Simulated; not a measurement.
# CH3F3SSi: the cost of one run

Program: an electronic-structure code through its Python package. The levels of theory stand in the script. These are calculated values, not measurements.

## Step 1: The system

Bond lengths: F1–C2 1.359 Å, C2–F3 1.357 Å, C2–F4 1.358 Å, C2–Si5 1.826 Å, Si5–S6 2.166 Å, Si5–H7 1.492 Å, Si5–H8 1.492 Å, S6–H9 1.341 Å. Angles: F1–C2–F3 106.8°, F1–C2–F4 106.8°, F1–C2–Si5 111.8°, F3–C2–F4 106.8°, F3–C2–Si5 112.4°, F4–C2–Si5 111.9°, C2–Si5–S6 112.4°, C2–Si5–H7 112.4°, C2–Si5–H8 113.3°, S6–Si5–H7 105.4°, S6–Si5–H8 106.5°, H7–Si5–H8 106.2°, Si5–S6–H9 96.4°.

The script holds or builds the structure itself.

## Step 2: Script

Input file ch3f3ssi.py:

```python
import dft as az


def main() -> None:
    mol = (
        az.Crystal.molecule()
        .atom("F", (-0.8682, -1.4272, -0.8473))
        .atom("C", (-1.0439, -0.4564, 0.0868))
        .atom("F", (-1.1557, -1.0807, 1.2867))
        .atom("F", (-2.2459, 0.1208, -0.1698))
        .atom("Si", (0.3162, 0.7613, 0.0615))
        .atom("S", (2.2548, -0.1592, 0.3532))
        .atom("H", (0.4119, 1.4811, -1.242))
        .atom("H", (0.1854, 1.8149, 1.1098))
        .atom("H", (2.1453, -1.0544, -0.6389))
    )

    calculation = mol.calculation().basis(gaussian="def2-SVP")
    for name in ["revpbe", "pbe0"]:
        for correction in ("d3bj", "d4"):
            data = calculation.functional(name, dispersion=correction).run(threads=1).report
            print(f"{name:8s} {correction:5s} total {data['free_energy_ev']:.5f} eV, of which dispersion {1000 * data['dispersion']['energy']['ev']:.2f} meV")


if __name__ == "__main__":
    main()
```

## Step 3: The calls as engine input

The package turns the script's settings into the engine's input (first run):

```yaml
crystal:
  periodic: [false, false, false]
  atoms:
    - { symbol: F, position_ang: [-0.8682, -1.4272, -0.8473] }
    - { symbol: C, position_ang: [-1.0439, -0.4564, 0.0868] }
    - { symbol: F, position_ang: [-1.1557, -1.0807, 1.2867] }
    - { symbol: F, position_ang: [-2.2459, 0.1208, -0.1698] }
    - { symbol: Si, position_ang: [0.3162, 0.7613, 0.0615] }
    - { symbol: S, position_ang: [2.2548, -0.1592, 0.3532] }
    - { symbol: H, position_ang: [0.4119, 1.4811, -1.242] }
    - { symbol: H, position_ang: [0.1854, 1.8149, 1.1098] }
    - { symbol: H, position_ang: [2.1453, -1.0544, -0.6389] }
basis:
  gaussian:
    orbitals: def2-SVP
hamiltonian:
  xc: revpbe
  dispersion: d3bj
```

## Step 4: Launch

Command:

```console
python ch3f3ssi.py
```

**Question.** How long does this script take on 1 thread of Intel Xeon Platinum 8488C (Sapphire Rapids), shared host, and how much memory does it need?

About 17 s, with a peak of 0.29 GiB.
